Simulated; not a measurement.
# GaCu3: one candidate structure, part 2 of 2

Where does GaCu3 go from the start given, Li3N type (P6/mmm, No. 191)?

DFT PBE, scalar-relativistic, plane waves, PAW.

**4. Relaxing cell and atoms**

Input file input.yaml:

```yaml
crystal:
  lattice:
    - [4.2691636444, 0.0, 0.0]
    - [-2.1345818222, 3.697204169, 0.0]
    - [0.0, 0.0, 4.6795176371]
  atoms:
    - { symbol: Ga, position: [0.0, 0.0, 0.0] }
    - { symbol: Cu, position: [0.0, 0.0, 0.5] }
    - { symbol: Cu, position: [0.3333333333, 0.6666666667, 0.0] }
    - { symbol: Cu, position: [0.6666666667, 0.3333333333, 0.0] }
basis:
  ecutwfc: 420
kpoints:
  mp_grid: { grid: [12, 12, 10] }
hamiltonian:
  xc: pbe
scf:
  occupations: { method: gaussian, width: 0.1 }
output:
  forces: true
  stress: true
  eigenvalues: true
relax:
  adjacent_minimum: "off"
  f_tol: 0.01
  max_steps: 80
  cell: { stress_tol: 0.05 }
```

Launch:

```console
$ dft run input.yaml --threads 1 --pin off --max-ram 2560MiB --backend cpu --events-out ev --progress --plain --runs-dir out
```

Standard output (excerpt; [...] marks lines left out):

```text
Warning: RAYON_NUM_THREADS=1 ignored (pool sized by the plan → 1); use --threads N
[...]
Pseudopotentials: kind: paw
Pseudopotential: Ga, paw, valence charge 13, recommended cutoff 420 eV (normal), Ga.paw
Pseudopotential: Cu, paw, valence charge 19, recommended cutoff 420 eV (normal), Cu.paw
Functional definition: PBE
[...]
Crystal: 4 atoms, lattice volume = 73.861 Å³
Basis set: ecut = 420 eV, 1461 PW (Γ), exchange–correlation on 60×60×64 points (8 copies of the dense FFT grid, shifted against one another)
Bands: 42, of which v1, the nominal top of the filled ones, is band 35 counted from 1 (34 counted from 0)
Symmetry: 24 space group operations
Space group: P6/mmm (ITA 191), of the structure as read, at distance tolerance 4.2e-5 Å
k-points: 114 of 1440
[...]
        0.003109       0.000000       0.000000
        0.000000       0.003109       0.000000
        0.000000       0.000000       0.002182
  P = ⅓ Tr σ = 0.0028 GPa (0.028 kbar)
--- Band table (eV; the first three rows and the last of 114) ---
[...]
--- Relaxed structure (3 steps of the walk, 3 accepted, 1 SCFs on fresh bases) ---
  F+E_penalty+E_count = -23656.71017866 eV   max|allowed force component| = 9.252e-17 eV/Å   (the final SCF, on the basis selected at the relaxed cell)
  cell:  # Å, volume = 73.8199 Å³
    - [4.263042281605584, -3.135432789008104e-33, 0.0]
    - [-2.131521140802792, 3.69190291327761, 6.000454073245843e-20]
    - [0.0, 7.594720059535213e-20, 4.690331817564607]
  atoms:
    - { symbol: Ga, position: [9.965726355245762e-36, -5.561855275103271e-36, 9.055679078826712e-72] }
    - { symbol: Cu, position: [9.027796614315168e-36, 3.912045199536573e-35, 0.49999999999999994] }
    - { symbol: Cu, position: [0.3333333333333333, 0.6666666666666667, -5.567141245494354e-35] }
    - { symbol: Cu, position: [0.6666666666666667, 0.3333333333333333, 5.491909607041727e-35] }
```

Wall time 78 s (1 thread of Arm Neoverse V2, shared host); peak memory 0.53 GiB.

The steps of the relaxation:

| step | E - E(step 1) (eV/cell) | largest force component (eV/Å) | pressure (GPa) | volume (Å³) |
| --- | --- | --- | --- | --- |
| 1 | 0.0000 | 0.0000 | -0.10 | 73.86 |
| 2 | -0.0003 | 0.0000 | -0.05 | 73.84 |
| 3 | -0.0004 | 0.0000 | 0.00 | 73.82 |
| 4 | -0.0004 | 0.0000 | 0.00 | 73.82 |

Step 1 is the start. Step 4 repeats the geometry before it on a plane-wave basis chosen anew for that cell, so its energy need not be comparable with the rows above.

|  | before | after | change |
| --- | --- | --- | --- |
| a (Å) | 4.269 | 4.263 | -0.1 % |
| b (Å) | 4.269 | 4.263 | -0.1 % |
| c (Å) | 4.680 | 4.690 | +0.2 % |
| volume (Å³/atom) | 18.47 | 18.45 | -0.1 % |
| shortest distance (Å) | 2.340 | 2.345 | +0.2 % |
| space group (0.01 Å) | P6/mmm | P6/mmm | same |

Forces and stress were held to the start's 24 operations: a distortion of lower symmetry was not tested.

**5. Results**

This closing draws on all 2 parts. Changes of volume or cell count from the first structure of part 1.

Formation energies count from the elements, computed with the same settings in runs not shown here.

| quantity | value |
| --- | --- |
| cell | a = 4.263 Å, b = 4.263 Å, c = 4.690 Å, α = 90.00°, β = 90.00°, γ = 120.00° |
| space group | P6/mmm (No. 191) |
| volume | 18.45 Å³/atom |
| gap on the mesh | none (metal) |
| formation energy from the elements | +0.460 eV/atom |

What this shows: The space group stayed P6/mmm, and from the first guess the volume went from 12.39 to 18.45 Å³/atom. The formation energy of +0.46 eV/atom is positive, so the elements lie lower than this structure; another structure of the compound can lie lower.
